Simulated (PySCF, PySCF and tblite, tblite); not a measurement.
# C6H7NSe: a path driven as rotation about a bond, and NMR exchange, part 2 of 2

PySCF and tblite. Atoms count from 0.

## 10. Shieldings, start: PBE0/pcSseg-1 in methanol

Job settings and geometry (Å):

```
{"job": {"kind": "nmr", "xc": "PBE0", "basis": "pcSseg-1", "solvent": "methanol", "pop": false}, "charge": 0, "multiplicity": 1}
N      0.292425     0.225455     1.305351
C     -0.832186     0.248552     0.512031
C     -1.517717     1.443189     0.280045
C     -2.601763     1.471598    -0.573986
C     -3.034083     0.323699    -1.214632
C     -2.355745    -0.864095    -0.984462
Se    -2.900518    -2.498598    -1.831289
C     -1.267606    -0.909126    -0.131108
H      0.585586    -0.672576     1.652989
H      0.407729     0.990261     1.949462
H     -1.189383     2.345658     0.774567
H     -3.123296     2.402138    -0.743614
H     -3.884510     0.351888    -1.880588
H     -4.004673    -1.898520    -2.545304
H     -0.749023    -1.844314     0.037414
```

Log:

```text
coarse grid: 60840 points
cycle   1  E = -2688.2016002971  dE =  4.305e-01  |g| = 7.597e-01  |ddm| = 4.106e+00
cycle   2  E = -2688.2041877146  dE = -2.587e-03  |g| = 5.579e-01  |ddm| = 8.558e-01
cycle   3  E = -2688.2491876735  dE = -4.500e-02  |g| = 1.212e-01  |ddm| = 4.993e-01
cycle   4  E = -2688.2522992456  dE = -3.112e-03  |g| = 3.039e-02  |ddm| = 1.420e-01
cycle   5  E = -2688.2525269903  dE = -2.277e-04  |g| = 1.014e-02  |ddm| = 3.703e-02
cycle   6  E = -2688.2525545202  dE = -2.753e-05  |g| = 1.104e-03  |ddm| = 1.141e-02
cycle   7  E = -2688.2525548139  dE = -2.937e-07  |g| = 6.287e-04  |ddm| = 2.142e-03
final grid: 128920 points
cycle   8  E = -2688.2526012030  dE =  1.603e-08  |g| = 8.003e-04  |ddm| = 3.238e-03
cycle   9  E = -2688.2526010366  dE =  1.665e-07  |g| = 1.136e-03  |ddm| = 1.612e-03
cycle  10  E = -2688.2526013476  dE = -3.111e-07  |g| = 1.300e-04  |ddm| = 9.834e-04
cycle  11  E = -2688.2526013512  dE = -3.573e-09  |g| = 1.730e-05  |ddm| = 1.170e-04
cycle  12  E = -2688.2526013513  dE = -6.776e-11  |g| = 4.059e-06  |ddm| = 1.949e-05
converged SCF energy = -2688.2526013513

GIAO shielding tensors (ppm)
atom      isotropic    diamagn.    paramagn.     s11        s22        s33       span
  0 N      190.060     322.256    -132.195    153.076    168.001    249.105     96.029
  1 C       32.950     249.738    -216.787    -54.787      1.804    151.833    206.620
  2 C       72.767     251.777    -179.010    -12.055     62.290    168.066    180.120
  3 C       50.761     253.784    -203.023    -59.214     37.912    173.585    232.800
  4 C       64.988     250.173    -185.186    -31.133     71.916    154.180    185.314
  5 C       42.523     260.301    -217.778    -49.980     33.469    144.081    194.060
  6 Se    1683.288    2995.260   -1311.972   1243.185   1402.280   2404.401   1161.217
  7 C       71.890     251.431    -179.541    -13.543     71.804    157.408    170.951
  8 H       27.656      32.760      -5.104     20.593     26.686     35.689     15.096
  9 H       27.659      31.972      -4.314     20.765     25.955     36.256     15.492
 10 H       25.002      31.424      -6.421     21.305     25.702     28.000      6.696
 11 H       24.302      28.779      -4.477     21.164     25.082     26.660      5.496
 12 H       24.866      31.706      -6.840     20.092     24.471     30.034      9.942
 13 H       27.673      29.340      -1.667     18.322     24.904     39.793     21.472
 14 H       24.851      31.936      -7.085     19.551     23.342     31.658     12.108
```

It took 29 s on 1 thread of INTEL XEON PLATINUM 8581C at 2.10GHz, shared host.

This run: HOMO -5.94 eV, LUMO -0.22 eV; dipole 2.59 D.

## 11. Single-point energy, saddle of leg 1: PBE0/pcSseg-1 in methanol

Job settings and geometry (Å):

```
{"job": {"kind": "sp", "xc": "PBE0", "basis": "pcSseg-1", "solvent": "methanol", "pop": false}, "charge": 0, "multiplicity": 1}
N      2.061537     0.086398     1.372392
C      0.870936     0.167217     0.687003
C      0.240382     1.397751     0.489831
C     -0.918338     1.481891    -0.255739
C     -1.478403     0.349828    -0.823694
C     -0.848056    -0.868941    -0.635430
Se    -1.624748    -2.480010    -1.401888
C      0.305966    -0.973881     0.115712
H      2.329209    -0.822531     1.712142
H      2.286534     0.853406     1.984123
H      0.669023     2.286197     0.930941
H     -1.396245     2.440592    -0.393685
H     -2.388183     0.409701    -1.400626
H     -0.884041    -2.390907    -2.642950
H      0.774428    -1.936712     0.261867
```

Log:

```text
coarse grid: 60840 points
cycle   1  E = -2688.2032481911  dE =  4.056e-01  |g| = 7.501e-01  |ddm| = 4.108e+00
cycle   2  E = -2688.2086054835  dE = -5.357e-03  |g| = 5.306e-01  |ddm| = 8.273e-01
cycle   3  E = -2688.2477759106  dE = -3.917e-02  |g| = 1.206e-01  |ddm| = 4.628e-01
cycle   4  E = -2688.2507540233  dE = -2.978e-03  |g| = 3.380e-02  |ddm| = 1.410e-01
cycle   5  E = -2688.2510380393  dE = -2.840e-04  |g| = 1.000e-02  |ddm| = 3.983e-02
cycle   6  E = -2688.2510651876  dE = -2.715e-05  |g| = 1.171e-03  |ddm| = 1.245e-02
cycle   7  E = -2688.2510654585  dE = -2.710e-07  |g| = 7.113e-04  |ddm| = 2.141e-03
final grid: 128920 points
cycle   8  E = -2688.2511064737  dE =  1.104e-07  |g| = 1.043e-03  |ddm| = 3.325e-03
cycle   9  E = -2688.2511060422  dE =  4.315e-07  |g| = 1.649e-03  |ddm| = 2.659e-03
cycle  10  E = -2688.2511067560  dE = -7.138e-07  |g| = 1.513e-04  |ddm| = 1.639e-03
cycle  11  E = -2688.2511067615  dE = -5.565e-09  |g| = 1.728e-05  |ddm| = 1.434e-04
cycle  12  E = -2688.2511067616  dE = -5.230e-11  |g| = 2.804e-06  |ddm| = 1.608e-05
converged SCF energy = -2688.2511067616
```

Wall time 15 s (1 thread of INTEL XEON PLATINUM 8581C at 2.10GHz, shared host).

Key values: HOMO -6.07 eV, LUMO -0.50 eV; dipole 3.61 D.

## 12. Shieldings, end: PBE0/pcSseg-1 in methanol

Job settings and geometry (Å):

```
{"job": {"kind": "nmr", "xc": "PBE0", "basis": "pcSseg-1", "solvent": "methanol", "pop": false}, "charge": 0, "multiplicity": 1}
N      0.309754     0.118079     1.023582
C     -0.893142     0.250707     0.365434
C     -1.563587     1.475580     0.346972
C     -2.731643     1.621781    -0.374394
C     -3.259604     0.560341    -1.087283
C     -2.595435    -0.658030    -1.069782
Se    -3.354106    -2.114593    -2.062910
C     -1.424619    -0.820574    -0.351952
H      0.607539    -0.818483     1.241577
H      0.512943     0.803219     1.732496
H     -1.157174     2.308654     0.901808
H     -3.240613     2.574295    -0.379832
H     -4.175799     0.671116    -1.649973
H     -2.306303    -3.053201    -1.723999
H     -0.912743    -1.774114    -0.343536
```

Log:

```text
coarse grid: 60840 points
cycle   1  E = -2688.2015644582  dE =  4.289e-01  |g| = 7.597e-01  |ddm| = 4.104e+00
cycle   2  E = -2688.2041735846  dE = -2.609e-03  |g| = 5.577e-01  |ddm| = 8.480e-01
cycle   3  E = -2688.2491749718  dE = -4.500e-02  |g| = 1.213e-01  |ddm| = 4.967e-01
cycle   4  E = -2688.2522945299  dE = -3.120e-03  |g| = 3.051e-02  |ddm| = 1.420e-01
cycle   5  E = -2688.2525210716  dE = -2.265e-04  |g| = 1.011e-02  |ddm| = 3.682e-02
cycle   6  E = -2688.2525487020  dE = -2.763e-05  |g| = 1.130e-03  |ddm| = 1.171e-02
cycle   7  E = -2688.2525490250  dE = -3.230e-07  |g| = 6.069e-04  |ddm| = 2.213e-03
final grid: 128920 points
cycle   8  E = -2688.2525646239  dE =  1.267e-09  |g| = 7.337e-04  |ddm| = 2.518e-03
cycle   9  E = -2688.2525645306  dE =  9.334e-08  |g| = 9.593e-04  |ddm| = 1.351e-03
cycle  10  E = -2688.2525647400  dE = -2.094e-07  |g| = 9.639e-05  |ddm| = 7.731e-04
cycle  11  E = -2688.2525647419  dE = -1.890e-09  |g| = 1.239e-05  |ddm| = 8.612e-05
cycle  12  E = -2688.2525647419  dE = -2.547e-11  |g| = 4.284e-06  |ddm| = 1.570e-05
converged SCF energy = -2688.2525647419

GIAO shielding tensors (ppm)
atom      isotropic    diamagn.    paramagn.     s11        s22        s33       span
  0 N      189.865     323.322    -133.457    152.728    167.668    249.200     96.472
  1 C       32.597     249.946    -217.349    -55.287      2.232    150.847    206.134
  2 C       72.739     251.420    -178.681    -11.910     62.133    167.995    179.905
  3 C       51.180     253.023    -201.842    -58.922     37.478    174.985    233.906
  4 C       67.964     249.917    -181.953    -31.811     65.995    169.708    201.520
  5 C       42.675     258.747    -216.072    -49.940     33.622    144.342    194.283
  6 Se    1679.877    2995.267   -1315.390   1237.529   1394.988   2407.113   1169.583
  7 C       69.038     251.486    -182.448    -13.093     77.492    142.716    155.808
  8 H       27.670      33.425      -5.755     20.645     26.744     35.621     14.976
  9 H       27.696      32.579      -4.883     20.819     25.986     36.283     15.464
 10 H       24.995      31.408      -6.414     21.290     25.687     28.006      6.716
 11 H       24.234      28.479      -4.245     21.083     25.129     26.492      5.409
 12 H       24.951      30.177      -5.226     20.401     24.373     30.079      9.679
 13 H       27.635      26.911       0.724     18.217     25.214     39.475     21.258
 14 H       24.741      33.053      -8.312     19.188     23.377     31.658     12.470
```

It took 29 s on 1 thread of INTEL XEON PLATINUM 8581C at 2.10GHz, shared host.

In short: HOMO -5.94 eV, LUMO -0.23 eV; dipole 3.80 D.

## 13. Second level: PBE0/pcSseg-1 + D3(BJ), IEF-PCM methanol

Job settings and geometry (Å):

```
{"job": {"smiles": "Nc1cccc([SeH])c1", "charge": 0, "mult": 1, "motion": "rotation", "what": "aryl ether", "atoms": [5, 6], "drives": [{"terms": [["t", [4, 5, 6, 13], 0.5], ["t", [7, 5, 6, 13], 0.5]], "by": 180, "n": 12}], "study": "path", "level": {"kind": "nmr", "xc": "PBE0", "basis": "pcSseg-1", "wide": true, "solvent": "methanol"}, "fields": [500, 600, 900], "first": 2, "seed": 425, "kind": "pathvar"}, "charge": 0, "multiplicity": 1}
N      0.292425     0.225455     1.305351
C     -0.832186     0.248552     0.512031
C     -1.517717     1.443189     0.280045
C     -2.601763     1.471598    -0.573986
C     -3.034083     0.323699    -1.214632
C     -2.355745    -0.864095    -0.984462
Se    -2.900518    -2.498598    -1.831289
C     -1.267606    -0.909126    -0.131108
H      0.585586    -0.672576     1.652989
H      0.407729     0.990261     1.949462
H     -1.189383     2.345658     0.774567
H     -3.123296     2.402138    -0.743614
H     -3.884510     0.351888    -1.880588
H     -4.004673    -1.898520    -2.545304
H     -0.749023    -1.844314     0.037414
```

Log:

```text
stationary points (kcal/mol above the start)
  n  kind          group   xTB      DFT    lowest mode
  0  minimum      C1       0.00     0.00     148.1
  1  saddle       C1       2.31     0.96    -158.2
  2  minimum      C1       0.21     0.02     144.3

GFN2-xTB energies: T/K, barrier G, reaction G (kcal/mol), k forward, k back (1/s)
 150.00     2.11     0.19   2.62e+09   4.97e+09
 200.00     2.18     0.19   1.74e+10   2.79e+10
 250.00     2.26     0.19   5.48e+10   7.97e+10
 298.15     2.36     0.18   1.15e+11   1.58e+11
 350.00     2.48     0.18   2.06e+11   2.67e+11
 400.00     2.61     0.18   3.12e+11   3.91e+11
 500.00     2.90     0.18   5.61e+11    6.7e+11

PBE0/pcSseg-1 + D3(BJ) energies: T/K, barrier G, reaction G (kcal/mol), k forward, k back (1/s)
 150.00    -0.24     0.09   6.95e+12   9.46e+12
 200.00    -0.17     0.09   6.43e+12   8.06e+12
 250.00    -0.09     0.09    6.2e+12    7.4e+12
 298.15     0.01     0.09   6.09e+12   7.04e+12
 350.00     0.13     0.08   6.03e+12    6.8e+12
 400.00     0.26     0.08   5.99e+12   6.65e+12
 500.00     0.55     0.08   5.96e+12   6.46e+12

PBE0/pcSseg-1 + D3(BJ), IEF-PCM methanol energies: T/K, barrier G, reaction G (kcal/mol), k forward, k back (1/s)
 150.00     0.76    -0.01   2.41e+11   2.37e+11
 200.00     0.83    -0.01   5.17e+11   5.07e+11
 250.00     0.92    -0.01   8.26e+11    8.1e+11
 298.15     1.01    -0.01   1.12e+12    1.1e+12
 350.00     1.13    -0.01   1.43e+12    1.4e+12
 400.00     1.26    -0.02    1.7e+12   1.67e+12
 500.00     1.56    -0.02   2.18e+12   2.14e+12
```

Barriers by level (kcal/mol; entropies in cal/(mol K)). Zero-point and thermal terms come from xTB in every row. ΔG‡ leaves symmetry out; the rate counts one path; effective ΔG‡, where given, is the barrier that would give that rate by Eyring's equation alone:

| level | ΔE‡ | with zero-point | ΔH‡ | ΔS‡ | ΔG‡ (298 K) | ΔE of reaction | k at 298 K (1/s) | effective ΔG‡ |
| --- | --- | --- | --- | --- | --- | --- | --- | --- |
| GFN2-xTB | 2.31 | 2.05 | 1.69 | -2.3 | 2.36 | 0.21 | 1.2e+11 | 2.36 |
| PBE0/pcSseg-1 + D3(BJ) | -0.04 | -0.30 | -0.66 | -2.3 | 0.01 | 0.11 | – | – |
| PBE0/pcSseg-1 + D3(BJ), IEF-PCM methanol | 0.96 | 0.70 | 0.34 | -2.3 | 1.01 | 0.02 | 1.1e+12 | 1.01 |

Where the barrier is not positive, the rates in the log have no meaning.

## 14. What came out

This closing draws on all 2 parts.

```
                              quantity                                                     value
                    barrier (GFN2-xTB)                                          ΔE‡ 2.3 kcal/mol
xTB's saddle at PBE0/pcSseg-1 + D3(BJ)  0.0 kcal/mol from the start, -0.3 with zero-point energy
```

What this shows: On the xTB geometries PBE0/pcSseg-1 + D3(BJ) finds no proper saddle: the saddle lies below the start, so these points are not stationary on its surface, or the level is too crude. No rate or coalescence follows from it. PBE0/pcSseg-1 + D3(BJ), IEF-PCM methanol moves the barrier from 0.0 to 1.0 kcal/mol.

Hardware for the timed runs behind this: one thread of Intel Xeon Platinum 8581C. The machines were shared with other jobs.
